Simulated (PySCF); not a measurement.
# C2H8FGaO: NMR shifts at several levels of theory

How much do the NMR shifts of C2H8FGaO (`C[O+](C)[GaH2-][F]`) depend on the level of theory, and what does each level cost?

The runs use PySCF 2.14.0, with density-fitted response routines of our own; the level of theory stands in each step. All values are computed, except where a source is named. Atoms are numbered from 0 throughout.

### Step 1. Starting geometry

13 atoms, charge 0, multiplicity 1; geometry from: GFN2-xTB. The atoms were then displaced at random by about 0.01 Å, so the start is not that level's minimum.

Bonds of the start (Å): C0–O1 1.41, O1–C2 1.42, O1–Ga3 2.16, Ga3–F4 1.74, C0–H5 1.11, C0–H6 1.11, C0–H7 1.06, C2–H8 1.09, C2–H9 1.11, C2–H10 1.08, Ga3–H11 1.53, Ga3–H12 1.54.

### Step 2. Geometry optimisation at PBE0-D3(BJ)/def2-SVP

Job settings and geometry (Å):

```
{"job": {"xc": "PBE0", "basis": "def2-SVP", "d3": "d3bj", "grid": 1, "shake": 0.01, "kind": "geom"}, "charge": 0, "multiplicity": 1}
C     -0.858490    -1.143730    -0.641000
O     -0.176820    -0.102490     0.028760
C     -0.890430     1.128290     0.093100
Ga     1.891910    -0.104750     0.660360
F      2.404240     1.055540    -0.524110
H     -1.805930    -1.356970    -0.110670
H     -1.110150    -0.813240    -1.667320
H     -0.210350    -1.985280    -0.676310
H     -1.803340     1.017080     0.684450
H     -0.213880     1.830250     0.626120
H     -1.098190     1.505690    -0.892510
H      2.214340    -1.568380     0.358360
H      1.662900     0.521080     2.050450
```

Command:

```
$ OMP_NUM_THREADS=1 python probes_run.py task.json out
```

The driver reads the jobs from task.json and runs them one after another.

Standard output:

```text
step   0  E = -2180.00273492  max force = 0.029209
step   1  E = -2180.00561156  max force = 0.015931
step   2  E = -2180.00717740  max force = 0.006326
step   3  E = -2180.00736853  max force = 0.003542
step   4  E = -2180.00748792  max force = 0.001730
step   5  E = -2180.00758911  max force = 0.001966
step   6  E = -2180.00787753  max force = 0.003067
step   7  E = -2180.00807051  max force = 0.004174
step   8  E = -2180.00824258  max force = 0.006094
step   9  E = -2180.00856328  max force = 0.001454
step  10  E = -2180.00871798  max force = 0.001412
step  11  E = -2180.00891690  max force = 0.003196
step  12  E = -2180.00897242  max force = 0.001067
step  13  E = -2180.00900581  max force = 0.000743
step  14  E = -2180.00903476  max force = 0.000278
step  15  E = -2180.00903867  max force = 0.000369
optimisation converged
```

Wall time 2.1 min (1 thread of Arm Neoverse V2, shared host); peak memory 0.53 GiB.

Relaxation path:

| step | energy from step 0 (eV) | largest force component (eV/Å) |
| --- | --- | --- |
| 0 | 0.0000 | 1.5020 |
| 1 | -0.0783 | 0.8192 |
| 2 | -0.1209 | 0.3253 |
| 3 | -0.1261 | 0.1821 |
| 4 | -0.1293 | 0.0890 |
| 5 | -0.1321 | 0.1011 |
| 6 | -0.1399 | 0.1577 |
| 7 | -0.1452 | 0.2146 |
| 8 | -0.1499 | 0.3134 |
| 9 | -0.1586 | 0.0748 |
| 10 | -0.1628 | 0.0726 |
| 11 | -0.1682 | 0.1643 |
| 12 | -0.1697 | 0.0549 |
| 13 | -0.1706 | 0.0382 |
| 14 | -0.1714 | 0.0143 |
| 15 | -0.1715 | 0.0190 |

Close pairs (by a distance rule), those that changed most:

| bond | before (Å) | after (Å) | change (Å) |
| --- | --- | --- | --- |
| Ga3–F4 | 1.735 | 1.789 | +0.053 |
| O1–Ga3 | 2.163 | 2.112 | -0.051 |
| Ga3–H11 | 1.529 | 1.569 | +0.040 |
| C0–H7 | 1.063 | 1.097 | +0.034 |
| Ga3–H12 | 1.542 | 1.568 | +0.026 |
| C2–H10 | 1.076 | 1.102 | +0.026 |
| C2–H9 | 1.111 | 1.097 | -0.014 |
| C2–H8 | 1.093 | 1.101 | +0.008 |

The final coordinates are the input of the step that follows.

| at the end point | value |
| --- | --- |
| rotational constants (GHz, main isotopes) | 4.679, 2.039, 1.998 |
| dipole moment (D) | 4.17 |

### Step 3. Shielding tensors: HF/pcSseg-1

Job settings and geometry (Å):

```
{"job": {"kind": "nmr", "xc": "HF", "basis": "pcSseg-1", "pop": false}, "charge": 0, "multiplicity": 1}
C     -0.707085    -1.120482    -0.625577
O     -0.299040    -0.210287     0.384600
C     -0.966633     1.041142     0.314981
Ga     1.799071    -0.006697     0.521238
F      1.821066     0.772004    -1.089140
H     -1.785199    -1.323574    -0.527204
H     -0.483438    -0.712120    -1.624089
H     -0.141322    -2.047881    -0.475128
H     -2.054492     0.885139     0.387074
H     -0.622989     1.640024     1.167245
H     -0.712345     1.558121    -0.623872
H      2.232496    -1.513572     0.478560
H      1.910046     1.020049     1.701153
```

With the program's defaults for keys left out, this is: GIAO HF/pcSseg-1 NMR shielding, non-relativistic, gas phase.

Standard output:

```text
final grid: 101496 points
cycle   1  E = -2177.5849466131  dE = -3.696e-01  |g| = 8.146e-01  |ddm| = 2.879e+00
cycle   2  E = -2177.6750564573  dE = -9.011e-02  |g| = 5.363e-01  |ddm| = 7.119e-01
cycle   3  E = -2177.7103073983  dE = -3.525e-02  |g| = 6.128e-02  |ddm| = 2.787e-01
cycle   4  E = -2177.7114313780  dE = -1.124e-03  |g| = 1.715e-02  |ddm| = 7.664e-02
cycle   5  E = -2177.7115129923  dE = -8.161e-05  |g| = 3.756e-03  |ddm| = 1.903e-02
cycle   6  E = -2177.7115172692  dE = -4.277e-06  |g| = 1.330e-03  |ddm| = 5.032e-03
cycle   7  E = -2177.7115178146  dE = -5.455e-07  |g| = 4.531e-04  |ddm| = 1.524e-03
cycle   8  E = -2177.7115179084  dE = -9.379e-08  |g| = 9.103e-05  |ddm| = 7.283e-04
cycle   9  E = -2177.7115179135  dE = -5.126e-09  |g| = 2.046e-05  |ddm| = 1.812e-04
cycle  10  E = -2177.7115179136  dE = -1.000e-10  |g| = 8.694e-06  |ddm| = 1.982e-05
converged SCF energy = -2177.7115179136

GIAO shielding tensors (ppm)
atom      isotropic    diamagn.    paramagn.     s11        s22        s33       span
  0 C      134.078     244.592    -110.514    105.730    110.366    186.138     80.408
  1 O      353.921     403.547     -49.625    340.031    341.269    380.465     40.434
  2 C      134.232     244.705    -110.473    106.356    110.177    186.163     79.807
  3 Ga    1688.353    2637.515    -949.161   1517.565   1587.162   1960.332    442.767
  4 F      433.482     479.925     -46.444    374.448    424.218    501.779    127.331
  5 H       28.567      29.648      -1.081     24.421     25.957     35.323     10.903
  6 H       28.090      30.149      -2.058     23.677     26.862     33.732     10.055
  7 H       27.857      29.943      -2.085     23.087     26.303     34.182     11.095
  8 H       28.603      29.701      -1.098     24.469     26.024     35.316     10.848
  9 H       27.888      29.953      -2.066     23.187     26.193     34.282     11.095
 10 H       27.985      30.126      -2.141     23.396     27.066     33.492     10.095
 11 H       27.710      29.315      -1.605     21.451     23.337     38.341     16.890
 12 H       27.713      29.297      -1.584     21.477     23.260     38.400     16.923
```

It took 9.5 s on 1 thread of Arm Neoverse V2, shared host; peak memory 0.84 GiB.

The references, computed at this level on geometries of the same kind, shield at (ppm): 1H TMS 31.69, 13C TMS 190.8, 19F CFCl3 246.4, 17O H2O 333.3, 71Ga GaH4- 1839. Their shielding less the atom's gives the shift. The references are single molecules in the gas phase, so shifts against H2O, NH3, PH3, H3PO4 or CFCl3 are not on the usual liquid scales and can be off by tens of ppm. Shifts against hydride references such as AlH4− lie on their own scale. Atoms listed in one row are averaged.

| atoms | environment | σ (ppm) | δ (ppm) |
| --- | --- | --- | --- |
| C0, C2 | methyl carbon bonded to O | 134.2 | 56.7 |
| H11, H12 | hydrogen on a Ga bonded to F, O | 27.71 | 3.97 |
| H5, H6, H7, H8, H9, H10 | hydrogen on a methyl carbon bonded to O | 28.16 | 3.52 |
| O1 | donor oxygen of a Lewis adduct | 353.9 | -20.6 |
| Ga3 | Ga bonded to F, O, 2 H | 1688 | 151 |
| F4 | fluorine bonded to Ga | 433.5 | -187.1 |

### Step 4. Shielding tensors: LDA/pcSseg-1

The job, as its differences from that of step 3:

```diff
@@ -1,2 +1,2 @@
-{"job": {"kind": "nmr", "xc": "HF", "basis": "pcSseg-1", "pop": false}, "charge": 0, "multiplicity": 1}
+{"job": {"kind": "nmr", "xc": "LDA", "basis": "pcSseg-1", "pop": false}, "charge": 0, "multiplicity": 1}
 C     -0.707085    -1.120482    -0.625577
```

Level: GIAO LDA/pcSseg-1 NMR shielding, non-relativistic, gas phase.

Standard output:

```text
coarse grid: 48032 points
cycle   1  E = -2175.5810791521  dE = -3.023e-01  |g| = 1.546e+00  |ddm| = 3.068e+00
cycle   2  E = -2174.5997950117  dE =  9.813e-01  |g| = 2.965e+00  |ddm| = 2.820e+00
cycle   3  E = -2175.7293952306  dE = -1.130e+00  |g| = 7.218e-01  |ddm| = 2.473e+00
cycle   4  E = -2175.8061757592  dE = -7.678e-02  |g| = 1.308e-01  |ddm| = 4.956e-01
cycle   5  E = -2175.8073909167  dE = -1.215e-03  |g| = 7.245e-02  |ddm| = 1.211e-01
cycle   6  E = -2175.8082173127  dE = -8.264e-04  |g| = 2.846e-02  |ddm| = 5.283e-02
cycle   7  E = -2175.8083536288  dE = -1.363e-04  |g| = 4.961e-03  |ddm| = 2.070e-02
cycle   8  E = -2175.8083579830  dE = -4.354e-06  |g| = 6.004e-04  |ddm| = 4.428e-03
final grid: 101496 points
cycle   9  E = -2175.8083720868  dE =  4.826e-08  |g| = 1.215e-03  |ddm| = 1.907e-03
cycle  10  E = -2175.8083710501  dE =  1.037e-06  |g| = 2.871e-03  |ddm| = 2.733e-03
cycle  11  E = -2175.8083723196  dE = -1.269e-06  |g| = 1.312e-04  |ddm| = 1.939e-03
cycle  12  E = -2175.8083723226  dE = -2.976e-09  |g| = 3.282e-05  |ddm| = 1.035e-04
cycle  13  E = -2175.8083723227  dE = -1.546e-10  |g| = 8.268e-06  |ddm| = 2.622e-05
converged SCF energy = -2175.8083723227

GIAO shielding tensors (ppm)
atom      isotropic    diamagn.    paramagn.     s11        s22        s33       span
  0 C      113.978     248.831    -134.853     77.000     85.147    179.787    102.787
  1 O      313.183     397.581     -84.398    293.058    294.416    352.076     59.018
  2 C      114.333     248.912    -134.579     78.094     85.252    179.653    101.559
  3 Ga    1328.103    2639.488   -1311.385   1167.583   1208.657   1608.069    440.485
  4 F      345.486     477.334    -131.848    228.910    333.365    474.183    245.273
  5 H       27.643      29.285      -1.642     24.015     25.048     33.865      9.850
  6 H       26.970      30.005      -3.035     22.518     25.954     32.439      9.921
  7 H       26.808      29.679      -2.871     22.451     24.995     32.979     10.528
  8 H       27.698      29.339      -1.641     24.113     25.109     33.872      9.758
  9 H       26.854      29.671      -2.818     22.559     24.905     33.096     10.536
 10 H       26.858      30.004      -3.146     22.239     26.129     32.207      9.968
 11 H       25.469      28.161      -2.692     18.999     21.087     36.321     17.322
 12 H       25.474      28.146      -2.672     19.029     21.012     36.381     17.352
```

Wall time 15 s (1 thread of Arm Neoverse V2, shared host); peak memory 0.82 GiB.

In short: δ C0 66.6, O1 29.6, Ga3 325, F4 -206.2, H11 5.36, H5 3.69 ppm (means over like atoms).

### Step 5. NMR shieldings: PBE/pcSseg-1

The job, as its differences from that of step 4:

```diff
@@ -1,2 +1,2 @@
-{"job": {"kind": "nmr", "xc": "LDA", "basis": "pcSseg-1", "pop": false}, "charge": 0, "multiplicity": 1}
+{"job": {"kind": "nmr", "xc": "PBE", "basis": "pcSseg-1", "pop": false}, "charge": 0, "multiplicity": 1}
 C     -0.707085    -1.120482    -0.625577
```

Level: GIAO PBE/pcSseg-1 NMR shielding, non-relativistic, gas phase.

Standard output:

```text
coarse grid: 48032 points
cycle   1  E = -2179.9483289886  dE = -3.017e-01  |g| = 1.492e+00  |ddm| = 3.083e+00
cycle   2  E = -2178.9177987376  dE =  1.031e+00  |g| = 2.964e+00  |ddm| = 2.937e+00
cycle   3  E = -2180.0993727657  dE = -1.182e+00  |g| = 6.884e-01  |ddm| = 2.578e+00
cycle   4  E = -2180.1697923255  dE = -7.042e-02  |g| = 1.354e-01  |ddm| = 5.002e-01
cycle   5  E = -2180.1711009080  dE = -1.309e-03  |g| = 7.488e-02  |ddm| = 1.158e-01
cycle   6  E = -2180.1720016131  dE = -9.007e-04  |g| = 2.714e-02  |ddm| = 5.292e-02
cycle   7  E = -2180.1721268185  dE = -1.252e-04  |g| = 4.671e-03  |ddm| = 1.943e-02
cycle   8  E = -2180.1721305699  dE = -3.751e-06  |g| = 6.289e-04  |ddm| = 3.893e-03
final grid: 101496 points
cycle   9  E = -2180.1721378035  dE =  9.069e-08  |g| = 1.306e-03  |ddm| = 2.177e-03
cycle  10  E = -2180.1721366909  dE =  1.113e-06  |g| = 2.950e-03  |ddm| = 3.019e-03
cycle  11  E = -2180.1721380886  dE = -1.398e-06  |g| = 1.930e-04  |ddm| = 2.090e-03
cycle  12  E = -2180.1721380954  dE = -6.799e-09  |g| = 3.676e-05  |ddm| = 1.353e-04
cycle  13  E = -2180.1721380957  dE = -2.465e-10  |g| = 7.394e-06  |ddm| = 2.900e-05
converged SCF energy = -2180.1721380957

GIAO shielding tensors (ppm)
atom      isotropic    diamagn.    paramagn.     s11        s22        s33       span
  0 C      115.590     247.646    -132.056     81.566     88.082    177.122     95.557
  1 O      306.351     397.994     -91.643    286.633    291.264    341.157     54.524
  2 C      115.898     247.726    -131.828     82.578     88.115    177.000     94.422
  3 Ga    1398.638    2639.508   -1240.870   1234.121   1303.976   1657.816    423.694
  4 F      352.830     477.989    -125.159    242.315    348.867    467.309    224.994
  5 H       28.069      29.614      -1.545     24.500     25.519     34.188      9.687
  6 H       27.412      30.401      -2.989     23.040     26.395     32.802      9.763
  7 H       27.259      30.046      -2.788     22.965     25.498     33.313     10.348
  8 H       28.121      29.669      -1.548     24.595     25.576     34.192      9.597
  9 H       27.303      30.041      -2.738     23.074     25.410     33.426     10.351
 10 H       27.299      30.397      -3.097     22.758     26.569     32.570      9.812
 11 H       26.221      28.843      -2.621     19.804     21.845     37.014     17.210
 12 H       26.226      28.828      -2.602     19.834     21.771     37.073     17.239
```

Wall time 19 s (1 thread of Arm Neoverse V2, shared host); peak memory 0.95 GiB.

This run: δ C0 64.3, O1 28.3, Ga3 265, F4 -208.1, H11 4.97, H5 3.62 ppm (means over like atoms).

### Step 6. Nuclear shieldings: BLYP/pcSseg-1

The job, as its differences from that of step 5:

```diff
@@ -1,2 +1,2 @@
-{"job": {"kind": "nmr", "xc": "PBE", "basis": "pcSseg-1", "pop": false}, "charge": 0, "multiplicity": 1}
+{"job": {"kind": "nmr", "xc": "BLYP", "basis": "pcSseg-1", "pop": false}, "charge": 0, "multiplicity": 1}
 C     -0.707085    -1.120482    -0.625577
```

With the program's defaults for keys left out, this is: GIAO BLYP/pcSseg-1 NMR shielding, non-relativistic, gas phase.

Standard output:

```text
coarse grid: 48032 points
cycle   1  E = -2180.5135505625  dE = -2.857e-01  |g| = 1.551e+00  |ddm| = 3.103e+00
cycle   2  E = -2179.3223802663  dE =  1.191e+00  |g| = 3.154e+00  |ddm| = 3.180e+00
cycle   3  E = -2180.6781166820  dE = -1.356e+00  |g| = 7.339e-01  |ddm| = 2.818e+00
cycle   4  E = -2180.7570944200  dE = -7.898e-02  |g| = 1.443e-01  |ddm| = 5.334e-01
cycle   5  E = -2180.7585185832  dE = -1.424e-03  |g| = 8.262e-02  |ddm| = 1.256e-01
cycle   6  E = -2180.7596119014  dE = -1.093e-03  |g| = 3.001e-02  |ddm| = 5.840e-02
cycle   7  E = -2180.7597654238  dE = -1.535e-04  |g| = 5.229e-03  |ddm| = 2.163e-02
cycle   8  E = -2180.7597700858  dE = -4.662e-06  |g| = 6.459e-04  |ddm| = 4.355e-03
final grid: 101496 points
cycle   9  E = -2180.7597379215  dE =  9.439e-08  |g| = 1.303e-03  |ddm| = 2.066e-03
cycle  10  E = -2180.7597367623  dE =  1.159e-06  |g| = 3.036e-03  |ddm| = 3.072e-03
cycle  11  E = -2180.7597381936  dE = -1.431e-06  |g| = 1.492e-04  |ddm| = 2.137e-03
cycle  12  E = -2180.7597381971  dE = -3.544e-09  |g| = 3.947e-05  |ddm| = 1.054e-04
cycle  13  E = -2180.7597381974  dE = -2.228e-10  |g| = 7.451e-06  |ddm| = 2.782e-05
converged SCF energy = -2180.7597381974

GIAO shielding tensors (ppm)
atom      isotropic    diamagn.    paramagn.     s11        s22        s33       span
  0 C      110.365     246.351    -135.986     76.323     82.790    171.983     95.660
  1 O      300.612     398.834     -98.222    281.354    285.418    335.064     53.710
  2 C      110.668     246.427    -135.759     77.351     82.802    171.850     94.499
  3 Ga    1399.676    2639.158   -1239.482   1235.747   1306.758   1656.524    420.777
  4 F      351.362     478.614    -127.252    241.375    350.079    462.631    221.256
  5 H       28.223      29.702      -1.480     24.729     25.737     34.202      9.473
  6 H       27.561      30.543      -2.982     23.258     26.570     32.854      9.596
  7 H       27.415      30.156      -2.741     23.214     25.673     33.359     10.145
  8 H       28.275      29.758      -1.483     24.824     25.792     34.209      9.385
  9 H       27.460      30.149      -2.689     23.323     25.587     33.469     10.145
 10 H       27.446      30.537      -3.091     22.977     26.739     32.622      9.646
 11 H       26.428      29.084      -2.656     20.042     22.050     37.193     17.151
 12 H       26.431      29.068      -2.637     20.070     21.975     37.249     17.179
```

Run time: 19 s. Hardware: 1 thread of Arm Neoverse V2, shared host; peak memory 0.79 GiB.

In short: δ C0 64.8, O1 33.1, Ga3 253, F4 -205.9, H11 4.93, H5 3.63 ppm (means over like atoms).

### Step 7. Shielding tensors: BP86/pcSseg-1

The job, as its differences from that of step 6:

```diff
@@ -1,2 +1,2 @@
-{"job": {"kind": "nmr", "xc": "BLYP", "basis": "pcSseg-1", "pop": false}, "charge": 0, "multiplicity": 1}
+{"job": {"kind": "nmr", "xc": "BP86", "basis": "pcSseg-1", "pop": false}, "charge": 0, "multiplicity": 1}
 C     -0.707085    -1.120482    -0.625577
```

Level: GIAO BP86/pcSseg-1 NMR shielding, non-relativistic, gas phase.

Standard output:

```text
coarse grid: 48032 points
cycle   1  E = -2180.8019205376  dE = -3.001e-01  |g| = 1.491e+00  |ddm| = 3.082e+00
cycle   2  E = -2179.7982529471  dE =  1.004e+00  |g| = 2.944e+00  |ddm| = 2.806e+00
cycle   3  E = -2180.9554818058  dE = -1.157e+00  |g| = 6.729e-01  |ddm| = 2.440e+00
cycle   4  E = -2181.0227382390  dE = -6.726e-02  |g| = 1.353e-01  |ddm| = 4.795e-01
cycle   5  E = -2181.0240821418  dE = -1.344e-03  |g| = 7.261e-02  |ddm| = 1.129e-01
cycle   6  E = -2181.0249226255  dE = -8.405e-04  |g| = 2.698e-02  |ddm| = 5.081e-02
cycle   7  E = -2181.0250455635  dE = -1.229e-04  |g| = 4.603e-03  |ddm| = 1.900e-02
cycle   8  E = -2181.0250491828  dE = -3.619e-06  |g| = 6.286e-04  |ddm| = 3.750e-03
final grid: 101496 points
cycle   9  E = -2181.0250283465  dE =  2.322e-08  |g| = 1.199e-03  |ddm| = 1.848e-03
cycle  10  E = -2181.0250274143  dE =  9.322e-07  |g| = 2.665e-03  |ddm| = 2.668e-03
cycle  11  E = -2181.0250285623  dE = -1.148e-06  |g| = 2.020e-04  |ddm| = 1.841e-03
cycle  12  E = -2181.0250286052  dE = -4.299e-08  |g| = 3.342e-05  |ddm| = 1.441e-04
cycle  13  E = -2181.0250286055  dE = -2.228e-10  |g| = 6.963e-06  |ddm| = 2.735e-05
converged SCF energy = -2181.0250286055

GIAO shielding tensors (ppm)
atom      isotropic    diamagn.    paramagn.     s11        s22        s33       span
  0 C      114.927     247.956    -133.029     80.980     87.473    176.328     95.349
  1 O      306.697     398.299     -91.602    287.082    291.051    341.958     54.875
  2 C      115.232     248.037    -132.805     81.980     87.509    176.205     94.225
  3 Ga    1392.381    2639.513   -1247.132   1228.980   1296.878   1651.285    422.305
  4 F      352.640     478.006    -125.366    243.037    349.731    465.151    222.114
  5 H       28.110      29.671      -1.561     24.542     25.559     34.230      9.687
  6 H       27.459      30.480      -3.021     23.097     26.413     32.868      9.771
  7 H       27.314      30.102      -2.789     23.031     25.549     33.361     10.330
  8 H       28.162      29.726      -1.564     24.635     25.616     34.234      9.599
  9 H       27.357      30.096      -2.739     23.138     25.460     33.473     10.335
 10 H       27.346      30.474      -3.128     22.816     26.586     32.636      9.820
 11 H       26.247      28.901      -2.655     19.840     21.880     37.020     17.181
 12 H       26.251      28.886      -2.635     19.868     21.806     37.078     17.211
```

Wall time 24 s (1 thread of Arm Neoverse V2, shared host); peak memory 0.77 GiB.

In short: δ C0 64.7, O1 25.9, Ga3 266, F4 -207.9, H11 5.02, H5 3.64 ppm (means over like atoms).

### Step 8. NMR shieldings: OPBE/pcSseg-1

The job, as its differences from that of step 7:

```diff
@@ -1,2 +1,2 @@
-{"job": {"kind": "nmr", "xc": "BP86", "basis": "pcSseg-1", "pop": false}, "charge": 0, "multiplicity": 1}
+{"job": {"kind": "nmr", "xc": "OPBE", "basis": "pcSseg-1", "pop": false}, "charge": 0, "multiplicity": 1}
 C     -0.707085    -1.120482    -0.625577
```

With the program's defaults for keys left out, this is: GIAO OPBE/pcSseg-1 NMR shielding, non-relativistic, gas phase.

Standard output:

```text
coarse grid: 48032 points
cycle   1  E = -2180.9840825566  dE = -3.643e-01  |g| = 1.217e+00  |ddm| = 3.062e+00
cycle   2  E = -2180.1933833053  dE =  7.907e-01  |g| = 2.504e+00  |ddm| = 2.696e+00
cycle   3  E = -2181.1159322141  dE = -9.225e-01  |g| = 4.755e-01  |ddm| = 2.305e+00
cycle   4  E = -2181.1501522201  dE = -3.422e-02  |g| = 1.490e-01  |ddm| = 4.026e-01
cycle   5  E = -2181.1523776591  dE = -2.225e-03  |g| = 6.167e-02  |ddm| = 1.095e-01
cycle   6  E = -2181.1530104204  dE = -6.328e-04  |g| = 2.083e-02  |ddm| = 4.333e-02
cycle   7  E = -2181.1530789349  dE = -6.851e-05  |g| = 3.520e-03  |ddm| = 1.415e-02
cycle   8  E = -2181.1530810104  dE = -2.075e-06  |g| = 7.404e-04  |ddm| = 2.969e-03
final grid: 101496 points
cycle   9  E = -2181.1531706246  dE =  5.071e-08  |g| = 1.373e-03  |ddm| = 2.676e-03
cycle  10  E = -2181.1531697962  dE =  8.284e-07  |g| = 2.516e-03  |ddm| = 3.037e-03
cycle  11  E = -2181.1531710179  dE = -1.222e-06  |g| = 3.539e-04  |ddm| = 1.975e-03
cycle  12  E = -2181.1531710412  dE = -2.324e-08  |g| = 3.229e-05  |ddm| = 2.385e-04
cycle  13  E = -2181.1531710414  dE = -2.128e-10  |g| = 4.846e-06  |ddm| = 2.926e-05
converged SCF energy = -2181.1531710414

GIAO shielding tensors (ppm)
atom      isotropic    diamagn.    paramagn.     s11        s22        s33       span
  0 C      123.888     248.202    -124.314     92.405     97.483    181.775     89.370
  1 O      310.277     398.122     -87.845    290.362    297.788    342.681     52.318
  2 C      124.152     248.289    -124.137     93.300     97.460    181.698     88.398
  3 Ga    1448.273    2640.787   -1192.514   1275.611   1361.911   1707.298    431.687
  4 F      366.332     478.028    -111.696    265.284    370.533    463.180    197.896
  5 H       28.148      29.659      -1.511     24.510     25.557     34.378      9.868
  6 H       27.500      30.410      -2.910     23.140     26.424     32.937      9.797
  7 H       27.360      30.094      -2.734     22.991     25.644     33.444     10.453
  8 H       28.195      29.715      -1.519     24.595     25.614     34.377      9.782
  9 H       27.404      30.097      -2.693     23.104     25.554     33.554     10.450
 10 H       27.387      30.399      -3.011     22.855     26.605     32.702      9.847
 11 H       26.540      28.935      -2.395     20.154     22.187     37.279     17.126
 12 H       26.545      28.921      -2.376     20.183     22.115     37.337     17.154
```

Wall time 21 s (1 thread of Arm Neoverse V2, shared host); peak memory 0.77 GiB.

In short: δ C0 61.1, O1 21.8, Ga3 218, F4 -210.4, H11 4.69, H5 3.56 ppm (means over like atoms).

[end of part 1 of 2]
